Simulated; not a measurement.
# Zn5S2O3: one candidate of a structure search, part 2 of 3

The task: take a trial cell of Zn5S2O3 to zero force and stress.

DFT PBE, scalar-relativistic, plane waves, PAW. Earlier steps stand in the parts before.

## (3) Rough relaxation on the coarse mesh

input.yaml

```yaml
crystal:
  lattice:
    - [-1.73490901, 1.73490901, 12.26765924]
    - [1.73490901, -1.73490901, 12.26765924]
    - [1.73490901, 1.73490901, -12.26765924]
  atoms:
    - { symbol: Zn, position: [0.9, 0.9, 0.0] }
    - { symbol: Zn, position: [0.5, 0.5, 0.0] }
    - { symbol: Zn, position: [0.1, 0.1, 0.0] }
    - { symbol: Zn, position: [0.7, 0.7, 0.0] }
    - { symbol: Zn, position: [0.3, 0.3, 0.0] }
    - { symbol: S, position: [0.2, 0.2, 0.0] }
    - { symbol: S, position: [0.8, 0.8, 0.0] }
    - { symbol: O, position: [0.0, 0.0, 0.0] }
    - { symbol: O, position: [0.6, 0.6, 0.0] }
    - { symbol: O, position: [0.4, 0.4, 0.0] }
basis:
  ecutwfc: 420
kpoints:
  mp_grid: { grid: [8, 8, 8] }
hamiltonian:
  xc: pbe
scf:
  occupations: { method: gaussian, width: 0.1 }
  lower_state_search: "off"
output:
  forces: true
  stress: true
  eigenvalues: true
relax:
  adjacent_minimum: "off"
  f_tol: 0.04
  max_steps: 70
  cell: { stress_tol: 0.4 }
```

Command:

```bash
dft run input.yaml --threads 4 --pin off --max-ram 8192MiB --backend cpu --events-out ev --progress --plain --runs-dir out
```

Output:

```text
Warning: RAYON_NUM_THREADS=4 ignored (pool sized by the plan → 4); use --threads N
basis.fft_grid_basis auto: the FFT boxes are laid along the combinations [[1, 0, 1], [0, 1, 1], [0, 0, 1]] of the cell's own vectors, 3.470, 3.470 and 12.511 Å long. The dense box has 24×24×90 points. Along the cell's own vectors, as sized, it would have 90×90×90, 14.06 times as many. Of the 16 symmetry operations that the crystal satisfies within crystal.symmetry.tolerance (time reversal apart; of a slab, those that keep its plane) the dense box along the cell's own vectors carries 16, and the one as laid loses 12 of those. basis.fft_grid_basis: typed keeps the cell's own vectors: state it where this run's energies or levels are differenced outside the engine with another run's, or held beside a run that keeps those vectors.
Engine: dft, x86_64-unknown-linux-gnu
Pseudopotentials: kind: paw
Pseudopotential: Zn, paw, valence charge 12, recommended cutoff 420 eV (normal), Zn.paw
Pseudopotential: S, paw, valence charge 6, recommended cutoff 420 eV (normal), S.paw
Pseudopotential: O, paw, valence charge 6, recommended cutoff 420 eV (normal), O.paw
Functional definition: PBE
  parameter kappa = 0.804
  parameter beta = 0.06672455060314922
  exchange = pbe_x(kappa = kappa, mu = beta*pi^2/3)
  correlation = pbe_c(beta = beta)
Crystal: 10 atoms, lattice volume = 147.698 Å³
Basis set: ecut = 420 eV, 2857 PW (Γ), FFT grids on a1+a3, a2+a3, a3, exchange–correlation on 48×48×180 points (8 copies of the dense FFT grid, shifted against one another)
Bands: 55, of which v1, the nominal top of the filled ones, is band 45 counted from 1 (44 counted from 0)
Symmetry: 16 space group operations
Space group: I4/mmm (ITA 139), of the structure as read, at distance tolerance 5.3e-5 Å
k-points: 59 of 512
Non-local potential: Zn, projectors of the file, l = 0: 2, l = 1: 2, l = 2: 3, l = 3: 1
Non-local potential: S, projectors of the file, l = 0: 2, l = 1: 2, l = 2: 2
Non-local potential: O, projectors of the file, l = 0: 2, l = 1: 2, l = 2: 1
PAW form: soft (Blöchl's): semilocal exchange-correlation on the pseudo side does not see the compensation charge
PAW one-centre angular grid: Zn, 590 points (default); XC on 64 Gauss nodes
PAW one-centre angular grid: S, 110 points (default); XC on 64 Gauss nodes
PAW one-centre angular grid: O, 110 points (default); XC on 64 Gauss nodes
Initial density: superposition of atomic densities (neutral atoms: chi_scale 0, normalization atom), corrected by the library's trained network
Initial wavefunctions: pseudopotential atomic-orbital guess
Functional: x = pbe(κ = 0.804, μ = 0.2195149727645171), c = pbe(β = 0.06672455060314922)
SCF iter   1: F=—  HF=-20100.594677 eV  |F-HF|=—  |Δ(HF+E_count)|=         —  Δρ=4.11e-3  dr2=2.17e-1  ethr=1.77e-3  ⟨swp⟩=7.5  Hψ=14227  notcnv=0  defer=19
preconditioner: auto → Resta (q_TF=auto, 2.512 Å⁻¹)  ε∞=8.3  [insulator: Δε(μ)=0.159 eV  Ē_g=10.717 eV  σ=0.100 eV  W_gap=0.50  n_scr=32 (ndim 8)  ℏωp=29.0 eV  f_vac=0.000  D(μ)=0.14/eV (n_scr^D=0)  ε∞_Penn≈8.3]
SCF iter   2: F=—  HF=-20100.576220 eV  |F-HF|=—  |Δ(HF+E_count)|=   1.85e-2  Δρ=2.03e-3  dr2=8.52e-2  ethr=2.41e-4  ⟨swp⟩=1.0  Hψ=3776  notcnv=0  defer=25
SCF iter   3: F=—  HF=-20100.564978 eV  |F-HF|=—  |Δ(HF+E_count)|=   1.12e-2  Δρ=1.82e-3  dr2=7.96e-3  ethr=9.47e-5  ⟨swp⟩=2.9  Hψ=5475  notcnv=0  defer=25
SCF iter   4: F=—  HF=-20100.562137 eV  |F-HF|=—  |Δ(HF+E_count)|=   2.84e-3  Δρ=6.39e-4  dr2=1.04e-3  ethr=8.84e-6  ⟨swp⟩=2.0  Hψ=5192  notcnv=0  defer=38
SCF iter   5: F=—  HF=-20100.561912 eV  |F-HF|=—  |Δ(HF+E_count)|=   2.25e-4  Δρ=2.11e-4  dr2=7.33e-5  ethr=1.16e-6  ⟨swp⟩=2.4  Hψ=6125  notcnv=0  defer=164
SCF iter   6: F=—  HF=-20100.562122 eV  |F-HF|=—  |Δ(HF+E_count)|=   2.10e-4  Δρ=1.37e-4  dr2=1.91e-5  ethr=8.14e-8  ⟨swp⟩=2.0  Hψ=5288  notcnv=0  defer=164
SCF iter   7: F=—  HF=-20100.562113 eV  |F-HF|=—  |Δ(HF+E_count)|=   8.28e-6  Δρ=4.48e-5  dr2=2.55e-6  ethr=2.13e-8  ⟨swp⟩=2.0  Hψ=5204  notcnv=0  defer=164
SCF iter   8: F=—  HF=-20100.562114 eV  |F-HF|=—  |Δ(HF+E_count)|=   6.62e-7  Δρ=1.46e-5  dr2=3.09e-7  ethr=2.84e-9  ⟨swp⟩=2.1  Hψ=5244  notcnv=0  defer=164
SCF iter   9: F=-20100.562114 eV  HF=-20100.562114 eV  |F-HF|=3.99e-8  |Δ(HF+E_count)|=   1.24e-7  Δρ=4.73e-6  dr2=4.01e-8  ethr=1.11e-10  ⟨swp⟩=10.1  Hψ=14286  notcnv=0
SCF 1 converged in 9 iterations: F = -20100.562114 eV  dr2 = 4.01e-8
relax step   1: F+E_penalty+E_count = -20100.56211417 eV  Δ(F+E_penalty+E_count) = +0.000e0 eV  max|allowed force component| = 1.136e0 eV/Å  Δτ_max = 0.0000 Å  P = -11.270 GPa  Ω = 147.698 Å³  (9 SCF iters, dr2 threshold 1.00e-7 eV, accepted)
Crystal: 10 atoms, lattice volume = 132.636 Å³
Basis set: ecut = 420 eV, 2595 PW (Γ), FFT grids on a1+a3, a2+a3, a3, exchange–correlation on 48×48×180 points (8 copies of the dense FFT grid, shifted against one another)
Initial density: handed on by an earlier stage of this run
Initial wavefunctions: those handed on with the density
iter 1 solved again at ethr=5.71e-4 eV; its pass at ethr=3.10e-3 eV (dr2=5.14e-1 eV) is discarded
SCF iter   1: F=—  HF=-20102.248000 eV  |F-HF|=—  |Δ(HF+E_count)|=         —  Δρ=2.42e-2  dr2=5.13e-1  ethr=5.71e-4  ⟨swp⟩=1.4  Hψ=17745  notcnv=0
preconditioner: auto → Resta (q_TF=auto, 2.558 Å⁻¹)  ε∞=8.2  [insulator: Δε(μ)=0.880 eV  Ē_g=11.374 eV  σ=0.100 eV  W_gap=1.00  n_scr=32 (ndim 8)  ℏωp=30.6 eV  f_vac=0.000  D(μ)=0.00/eV (n_scr^D=0)  ε∞_Penn≈8.2]
SCF iter   2: F=—  HF=-20102.111892 eV  |F-HF|=—  |Δ(HF+E_count)|=   1.36e-1  Δρ=1.10e-2  dr2=1.70e-1  ethr=5.70e-4  ⟨swp⟩=2.8  Hψ=5703  notcnv=0  defer=1
SCF iter   3: F=—  HF=-20102.079270 eV  |F-HF|=—  |Δ(HF+E_count)|=   3.26e-2  Δρ=4.32e-3  dr2=4.81e-2  ethr=1.89e-4  ⟨swp⟩=2.0  Hψ=6349  notcnv=0  defer=257
SCF iter   4: F=—  HF=-20102.068314 eV  |F-HF|=—  |Δ(HF+E_count)|=   1.10e-2  Δρ=1.83e-3  dr2=1.40e-2  ethr=5.34e-5  ⟨swp⟩=2.0  Hψ=5071  notcnv=0  defer=257
SCF iter   5: F=—  HF=-20102.065924 eV  |F-HF|=—  |Δ(HF+E_count)|=   2.39e-3  Δρ=5.88e-4  dr2=3.61e-4  ethr=1.55e-5  ⟨swp⟩=2.1  Hψ=5211  notcnv=0  defer=258
SCF iter   6: F=—  HF=-20102.065971 eV  |F-HF|=—  |Δ(HF+E_count)|=   4.74e-5  Δρ=4.42e-4  dr2=1.52e-4  ethr=4.01e-7  ⟨swp⟩=2.1  Hψ=6054  notcnv=0  defer=239
SCF iter   7: F=—  HF=-20102.065872 eV  |F-HF|=—  |Δ(HF+E_count)|=   9.91e-5  Δρ=8.96e-5  dr2=1.34e-5  ethr=1.69e-7  ⟨swp⟩=2.0  Hψ=5263  notcnv=0  defer=239
SCF iter   8: F=—  HF=-20102.065873 eV  |F-HF|=—  |Δ(HF+E_count)|=   1.11e-6  Δρ=3.05e-5  dr2=1.42e-6  ethr=1.49e-8  ⟨swp⟩=2.0  Hψ=5254  notcnv=0  defer=239
SCF iter   9: F=-20102.065873 eV  HF=-20102.065873 eV  |F-HF|=3.58e-7  |Δ(HF+E_count)|=   1.19e-7  Δρ=1.55e-5  dr2=2.30e-7  ethr=1.11e-9  ⟨swp⟩=11.8  Hψ=17294  notcnv=0
SCF 2 converged in 9 iterations: F = -20102.065873 eV  dr2 = 2.30e-7
relax step   2: F+E_penalty+E_count = -20102.06587281 eV  Δ(F+E_penalty+E_count) = -1.504e0 eV  max|allowed force component| = 9.427e-1 eV/Å  Δτ_max = 0.1738 Å  P = -3.675 GPa  Ω = 132.636 Å³  energy of the carried Pulay correction = +3.154e-2 eV  (9 SCF iters, dr2 threshold 1.00e-6 eV, accepted)
Crystal: 10 atoms, lattice volume = 124.647 Å³
Basis set: ecut = 420 eV, 2449 PW (Γ), FFT grids on a1+a3, a2+a3, a3, exchange–correlation on 48×48×180 points (8 copies of the dense FFT grid, shifted against one another)
iter 1 solved again at ethr=3.94e-4 eV; its pass at ethr=3.10e-3 eV (dr2=3.54e-1 eV) is discarded
SCF iter   1: F=—  HF=-20102.795336 eV  |F-HF|=—  |Δ(HF+E_count)|=         —  Δρ=2.52e-2  dr2=3.55e-1  ethr=3.94e-4  ⟨swp⟩=2.2  Hψ=20279  notcnv=0
preconditioner: auto → Resta (q_TF=auto, 2.584 Å⁻¹)  ε∞=8.2  [insulator: Δε(μ)=0.710 eV  Ē_g=11.747 eV  σ=0.100 eV  W_gap=1.00  n_scr=32 (ndim 8)  ℏωp=31.6 eV  f_vac=0.000  D(μ)=0.00/eV (n_scr^D=0)  ε∞_Penn≈8.2]
SCF iter   2: F=—  HF=-20102.690417 eV  |F-HF|=—  |Δ(HF+E_count)|=   1.05e-1  Δρ=1.17e-2  dr2=8.24e-2  ethr=3.94e-4  ⟨swp⟩=3.1  Hψ=6336  notcnv=0
SCF iter   3: F=—  HF=-20102.677060 eV  |F-HF|=—  |Δ(HF+E_count)|=   1.34e-2  Δρ=4.19e-3  dr2=1.84e-2  ethr=9.16e-5  ⟨swp⟩=3.0  Hψ=6612  notcnv=0  defer=25
SCF iter   4: F=—  HF=-20102.670388 eV  |F-HF|=—  |Δ(HF+E_count)|=   6.67e-3  Δρ=1.33e-3  dr2=5.99e-3  ethr=2.04e-5  ⟨swp⟩=2.1  Hψ=6337  notcnv=0  defer=39
SCF iter   5: F=—  HF=-20102.670186 eV  |F-HF|=—  |Δ(HF+E_count)|=   2.02e-4  Δρ=4.84e-4  dr2=5.90e-4  ethr=6.66e-6  ⟨swp⟩=2.5  Hψ=5445  notcnv=0  defer=39
SCF iter   6: F=—  HF=-20102.670037 eV  |F-HF|=—  |Δ(HF+E_count)|=   1.48e-4  Δρ=3.10e-4  dr2=9.00e-5  ethr=6.55e-7  ⟨swp⟩=2.1  Hψ=5418  notcnv=0  defer=39
SCF iter   7: F=—  HF=-20102.669995 eV  |F-HF|=—  |Δ(HF+E_count)|=   4.24e-5  Δρ=1.38e-4  dr2=2.40e-5  ethr=9.99e-8  ⟨swp⟩=3.8  Hψ=7451  notcnv=0  defer=39
SCF iter   8: F=—  HF=-20102.669994 eV  |F-HF|=—  |Δ(HF+E_count)|=   1.09e-6  Δρ=3.99e-5  dr2=2.98e-6  ethr=2.66e-8  ⟨swp⟩=2.1  Hψ=5172  notcnv=0  defer=41
SCF iter   9: F=-20102.669994 eV  HF=-20102.669994 eV  |F-HF|=9.21e-9  |Δ(HF+E_count)|=   2.93e-7  Δρ=7.15e-6  dr2=6.85e-8  ethr=1.11e-9  ⟨swp⟩=11.8  Hψ=19444  notcnv=0
SCF 3 converged in 9 iterations: F = -20102.669994 eV  dr2 = 6.85e-8
relax step   3: F+E_penalty+E_count = -20102.66999357 eV  Δ(F+E_penalty+E_count) = -6.041e-1 eV  max|allowed force component| = 7.928e-1 eV/Å  Δτ_max = 0.1961 Å  P = +5.293 GPa  Ω = 124.647 Å³  energy of the carried Pulay correction = +4.968e-2 eV  (9 SCF iters, dr2 threshold 1.00e-6 eV, accepted)
[... 12 lines left out ...]
relax step   4: F+E_penalty+E_count = -20102.87029848 eV  Δ(F+E_penalty+E_count) = -2.003e-1 eV  max|allowed force component| = 5.890e-1 eV/Å  Δτ_max = 0.0886 Å  P = +2.092 GPa  Ω = 127.960 Å³  energy of the carried Pulay correction = +4.203e-2 eV  (7 SCF iters, dr2 threshold 1.00e-6 eV, accepted)
[... 14 lines left out ...]
relax step   5: F+E_penalty+E_count = -20103.02160570 eV  Δ(F+E_penalty+E_count) = -1.513e-1 eV  max|allowed force component| = 1.712e-1 eV/Å  Δτ_max = 0.1941 Å  P = +1.359 GPa  Ω = 131.076 Å³  energy of the carried Pulay correction = +3.500e-2 eV  (9 SCF iters, dr2 threshold 1.00e-6 eV, accepted)
[... 13 lines left out ...]
relax step   6: F+E_penalty+E_count = -20103.05167647 eV  Δ(F+E_penalty+E_count) = -3.007e-2 eV  max|allowed force component| = 3.285e-1 eV/Å  Δτ_max = 0.0596 Å  P = +0.259 GPa  Ω = 133.200 Å³  energy of the carried Pulay correction = +3.029e-2 eV  (8 SCF iters, dr2 threshold 1.00e-6 eV, accepted)
[... 13 lines left out ...]
relax step   7: F+E_penalty+E_count = -20103.07836675 eV  Δ(F+E_penalty+E_count) = -2.669e-2 eV  max|allowed force component| = 1.391e-1 eV/Å  Δτ_max = 0.0976 Å  P = -0.476 GPa  Ω = 135.581 Å³  energy of the carried Pulay correction = +2.510e-2 eV  (8 SCF iters, dr2 threshold 1.00e-6 eV, accepted)
[... 12 lines left out ...]
relax step   8: F+E_penalty+E_count = -20103.08779158 eV  Δ(F+E_penalty+E_count) = -9.425e-3 eV  max|allowed force component| = 5.928e-2 eV/Å  Δτ_max = 0.0506 Å  P = -0.198 GPa  Ω = 136.249 Å³  energy of the carried Pulay correction = +2.367e-2 eV  (7 SCF iters, dr2 threshold 1.00e-6 eV, accepted)
[... 16 lines left out ...]
relax step   9: F+E_penalty+E_count = -20103.08926715 eV  Δ(F+E_penalty+E_count) = -1.476e-3 eV  max|allowed force component| = 1.680e-2 eV/Å  Δτ_max = 0.0906 Å  P = -0.171 GPa  Ω = 138.349 Å³  energy of the carried Pulay correction = +1.918e-2 eV  (10 SCF iters, dr2 threshold 2.20e-7 eV, accepted)
Basis set: ecut = 420 eV, 2719 PW (Γ), FFT grids on a1+a3, a2+a3, a3, exchange–correlation on 48×48×162 points (8 copies of the dense FFT grid, shifted against one another)
Initial wavefunctions: pseudopotential atomic-orbital guess (no wavefunctions were taken with the density)
iter 1 solved again at ethr=2.47e-7 eV; its pass at ethr=3.10e-3 eV (dr2=2.22e-4 eV) is discarded
SCF iter   1: F=—  HF=-20103.073386 eV  |F-HF|=—  |Δ(HF+E_count)|=         —  Δρ=3.41e-4  dr2=2.67e-5  ethr=2.47e-7  ⟨swp⟩=3.0  Hψ=21768  notcnv=0
preconditioner: auto → LDOS  [insulator: Δε(μ)=0.143 eV  Ē_g=11.408 eV  σ=0.100 eV  W_gap=0.64  n_scr=32 (ndim 8)  ℏωp=29.9 eV  f_vac=0.019  D(μ)=0.36/eV (n_scr^D=2)  ε∞_Penn≈7.9  β→1.0]
SCF iter   2: F=—  HF=-20103.073462 eV  |F-HF|=—  |Δ(HF+E_count)|=   7.68e-5  Δρ=3.45e-4  dr2=1.14e-4  ethr=2.97e-8  ⟨swp⟩=2.0  Hψ=5907  notcnv=0
SCF iter   3: F=—  HF=-20103.073438 eV  |F-HF|=—  |Δ(HF+E_count)|=   2.39e-5  Δρ=2.52e-4  dr2=8.04e-5  ethr=2.97e-8  ⟨swp⟩=2.0  Hψ=5906  notcnv=0
SCF iter   4: F=—  HF=-20103.073061 eV  |F-HF|=—  |Δ(HF+E_count)|=   3.78e-4  Δρ=9.80e-5  dr2=9.12e-6  ethr=2.97e-8  ⟨swp⟩=2.0  Hψ=5891  notcnv=0
SCF iter   5: F=—  HF=-20103.073055 eV  |F-HF|=—  |Δ(HF+E_count)|=   5.79e-6  Δρ=2.39e-5  dr2=4.98e-7  ethr=1.01e-8  ⟨swp⟩=2.0  Hψ=5567  notcnv=0
SCF iter   6: F=—  HF=-20103.073055 eV  |F-HF|=—  |Δ(HF+E_count)|=   1.25e-7  Δρ=6.71e-6  dr2=4.94e-8  ethr=5.54e-10  ⟨swp⟩=2.0  Hψ=5586  notcnv=0
SCF iter   7: F=—  HF=-20103.073055 eV  |F-HF|=—  |Δ(HF+E_count)|=   6.88e-9  Δρ=3.12e-6  dr2=1.50e-8  ethr=5.49e-11  ⟨swp⟩=2.0  Hψ=5887  notcnv=0
SCF iter   8: F=-20103.073055 eV  HF=-20103.073055 eV  |F-HF|=7.39e-10  |Δ(HF+E_count)|=   2.78e-9  Δρ=6.91e-7  dr2=8.70e-10  ethr=7.11e-12  ⟨swp⟩=4.8  Hψ=10696  notcnv=0
SCF 10 converged in 8 iterations: F = -20103.073055 eV  dr2 = 8.70e-10
relax step  10: F+E_penalty+E_count = -20103.07305514 eV  Δ(F+E_penalty+E_count) = +1.621e-2 eV  max|allowed force component| = 1.676e-2 eV/Å  Δτ_max = 0.0000 Å  P = -0.297 GPa  Ω = 138.349 Å³  stress off target by 3.48e-1 GPa  SCF on the basis re-selected at this cell (its energy is not comparable with the rows above)  (8 SCF iters)
basis re-selected at this cell: Δ(F+E_penalty+E_count) = +1.621e-2 eV, ΔP = -0.126 GPa vs the last step (what re-selecting the basis moved, of the pressure what is left beyond the Pulay correction that the steps carried, after the strain that the cell walked since its last selection, with what the two solves' SCF thresholds leave and, on support functions, any second-order correction that the steps lacked; it is no measure of the basis error at this ecutwfc). The dense FFT grid was sized anew with the basis: this SCF ran on 24×24×81 points, the steps before it on 24×24×90, so part of this shift can come from that change (see relax.cell in the input reference). This SCF's stress stands 3.48e-1 GPa from its target on what of the cell is left free (relax.cell.stress_tol is 4.00e-1 GPa) and its largest allowed force component is 1.68e-2 eV/Å (relax.f_tol is 4.00e-2 eV/Å): within both
SCF converged after 8 iterations
Free energy (F): -20103.073055 eV
Harris-Foulkes:  -20103.073055 eV  (|F-HF|=7.39e-10)
Internal energy: -20103.071254 eV  (E = F + TS)
E sigma→0 (E₀):  -20103.072154 eV
Entropy (-TS):   -0.001802 eV (-0.180 meV/atom)
Fermi energy:    8.292016 eV
--- Per-component energies (eV) ---
  E_band       = 177.679795
  E_kinetic    = 1389.948778
  E_local      = -11885.295920  (includes V_loc(G=0)·N_el)
  E_nonlocal   = 3293.895169
  E_hartree    = 5112.571821
  E_xc         = -1096.247114
  E_vxc        = -710.793221  (∫ρ·V_xc dr)
  E_paw        = -10833.801894  (= ΣΔE_a)
  E_vpaw       = -2135.225249  (= ΣTr[D̂ρ^β])
  E_aug_tail   = 0.005443  (compensation charges beyond the density's cutoff)
  E_ewald      = -6084.147537
  E_smearing   = -0.001802  (= −TS)
  E_closure    = 0.000000  (closes the sum)
  Σ components = -20103.073055   (vs F -20103.073055, Δ=0.00e0)
--- Forces (eV/Å), atoms counted from 1 ---
  atom   1  Zn     0.00000000     0.00000000     0.00553832
  atom   2  Zn     0.00000000     0.00000000     0.00000000
  atom   3  Zn     0.00000000     0.00000000    -0.00553832
  atom   4  Zn    -0.00000000    -0.00000000     0.00356712
  atom   5  Zn    -0.00000000    -0.00000000    -0.00356712
  atom   6  S     -0.00000000    -0.00000000    -0.01675538
  atom   7  S      0.00000000    -0.00000000     0.01675538
  atom   8  O     -0.00000000     0.00000000    -0.00000000
  atom   9  O     -0.00000000     0.00000000     0.00073213
  atom  10  O      0.00000000     0.00000000    -0.00073213
  max |Σ_I F_I| component: 1.08e-19 eV/Å
--- Stress (GPa, compression-positive) ---
       -0.347607       0.000000       0.000000
        0.000000      -0.347607       0.000000
        0.000000       0.000000      -0.196711
  P = ⅓ Tr σ = -0.2973 GPa (-2.973 kbar)
--- Band table (eV; the first three rows and the last of 59) ---
  k-point 0: bands = ["-10.1154", "-9.5946", "-9.2047", "-5.5852", "-5.3431", "1.0650", "1.2233", "1.4842", "1.4883", "1.5807", "1.6710", "1.6723", "1.7370", "1.7370", "1.7523", "1.7523", "2.0005", "2.0556", "2.1189", "2.1421", "2.1421", "2.2161", "2.2161", "2.2837", "2.3044", "2.3368", "2.4597", "2.5701", "2.5701", "2.6624", "3.4641", "3.8993", "4.2987", "4.9981", "4.9987", "4.9987", "5.6643", "5.6643", "6.2560", "6.3645", "6.3645", "6.7501", "6.7501", "6.8839", "6.8839", "9.0037", "9.8660", "10.5031", "11.7507", "11.9813", "14.4640", "14.9183", "16.1317", "17.1140", "17.4207"]
  k-point 1: bands = ["-9.9999", "-9.5276", "-9.2098", "-5.3571", "-5.1344", "1.0383", "1.1910", "1.4803", "1.4819", "1.4885", "1.4963", "1.5614", "1.5880", "1.6676", "1.6964", "1.7183", "1.9512", "2.0008", "2.0950", "2.1080", "2.1703", "2.1717", "2.2308", "2.2336", "2.2358", "2.3037", "2.4986", "2.5670", "2.5772", "2.6372", "3.6432", "3.8247", "4.0719", "4.3513", "4.7435", "5.3383", "5.3424", "5.4499", "5.9690", "6.1041", "6.3782", "6.4450", "6.6619", "6.8454", "7.0469", "10.0753", "11.3038", "11.7349", "12.1233", "12.3536", "15.2491", "15.4869", "15.6147", "15.6888", "16.2735"]
  k-point 2: bands = ["-9.7233", "-9.3845", "-9.2439", "-4.7947", "-4.6414", "0.9897", "1.1349", "1.1703", "1.1703", "1.4355", "1.5206", "1.5400", "1.5554", "1.5858", "1.6149", "1.6502", "1.7896", "1.9244", "1.9483", "2.0535", "2.0659", "2.2249", "2.2293", "2.2512", "2.2743", "2.4222", "2.5722", "2.5754", "2.5778", "2.6859", "3.6376", "3.9100", "3.9775", "4.0833", "4.1069", "4.5153", "4.7989", "5.3344", "5.3689", "5.8699", "5.9134", "6.3009", "6.3676", "7.1105", "7.2184", "11.2670", "12.1925", "12.5414", "12.7065", "12.8315", "14.4030", "14.6145", "14.9223", "15.3136", "15.6897"]
  k-point 58: bands = ["-10.1151", "-9.5955", "-9.2043", "-5.5794", "-5.3490", "1.0597", "1.1283", "1.4833", "1.4892", "1.5669", "1.6711", "1.6722", "1.7404", "1.7404", "1.7491", "1.7491", "2.0555", "2.1190", "2.1402", "2.1402", "2.2169", "2.2169", "2.2804", "2.3044", "2.3368", "2.4597", "2.4711", "2.5718", "2.5718", "2.6624", "2.8312", "4.2256", "4.2271", "4.9809", "4.9809", "5.3175", "5.7177", "5.7177", "5.7872", "6.2992", "6.2992", "6.7720", "6.7720", "6.8915", "6.8915", "9.6446", "9.9612", "10.2251", "11.0681", "12.3499", "14.4574", "14.9330", "15.9699", "16.7110", "17.3120"]
--- Relaxed structure (9 steps of the walk, 9 accepted, 1 SCFs on fresh bases) ---
  F+E_penalty+E_count = -20103.07305514 eV   max|allowed force component| = 1.676e-2 eV/Å   (the final SCF, on the basis selected at the relaxed cell)
  cell:  # Å, volume = 138.3494 Å³
    - [-1.7090554196027168, 1.7090554196027168, 11.841449203723721]
    - [1.7090554196027168, -1.7090554196027168, 11.841449203723721]
    - [1.7090554196027168, 1.7090554196027168, -11.841449203723721]
  atoms:
    - { symbol: Zn, position: [0.9175379510920808, 0.9175379510920808, 1.4991419397557045e-32] }
    - { symbol: Zn, position: [0.49999999999999994, 0.49999999999999994, -2.492305071356205e-32] }
    - { symbol: Zn, position: [0.08246204890791901, 0.08246204890791901, 1.6233265788897227e-32] }
    - { symbol: Zn, position: [0.6672535257995175, 0.6672535257995175, -5.037812828793427e-32] }
    - { symbol: Zn, position: [0.3327464742004825, 0.3327464742004825, -5.170618566558679e-32] }
    - { symbol: S, position: [0.1831367446063425, 0.1831367446063425, 2.2141691334756047e-32] }
    - { symbol: S, position: [0.8168632553936578, 0.8168632553936578, 2.1705660234170358e-32] }
    - { symbol: O, position: [5.514843071488491e-19, 5.514843071489437e-19, 9.501635257692475e-32] }
    - { symbol: O, position: [0.5820895804103465, 0.5820895804103465, -2.2705302531918065e-32] }
    - { symbol: O, position: [0.41791041958965336, 0.41791041958965336, -2.265593417774002e-32] }
```

Wall time 3.6 min (4 threads of Intel Xeon at 2.50GHz (Skylake/Cascade Lake), shared host); peak memory 0.79 GiB.

Step by step:

```csv
step,E - E(step 1) (eV/cell),largest force component (eV/Å),pressure (GPa),volume (Å³)
1,0.0000,1.1365,-11.27,147.70
2,-1.5038,0.9427,-3.67,132.64
3,-2.1079,0.7928,5.29,124.65
4,-2.3082,0.5890,2.09,127.96
5,-2.4595,0.1712,1.36,131.08
6,-2.4896,0.3285,0.26,133.20
7,-2.5163,0.1391,-0.48,135.58
8,-2.5257,0.0593,-0.20,136.25
9,-2.5272,0.0168,-0.17,138.35
10,-2.5109,0.0168,-0.30,138.35
```

Step 1 is the start. Step 10 repeats the geometry before it on a plane-wave basis chosen anew for that cell, so its energy need not be comparable with the rows above.

Lengths and angles in the start's conventional setting:

|  | before | after | change |
| --- | --- | --- | --- |
| a (Å) | 3.470 | 3.418 | -1.5 % |
| b (Å) | 3.470 | 3.418 | -1.5 % |
| c (Å) | 24.535 | 23.683 | -3.5 % |
| volume (Å³/atom) | 14.77 | 13.83 | -6.3 % |
| shortest distance (Å) | 2.454 | 1.944 | -20.8 % |
| space group (0.01 Å) | I4/mmm | I4/mmm | same |

Forces and stress were held to the start's 16 operations: a distortion of lower symmetry was not tested.

(Part 2 of 3 ends here.)
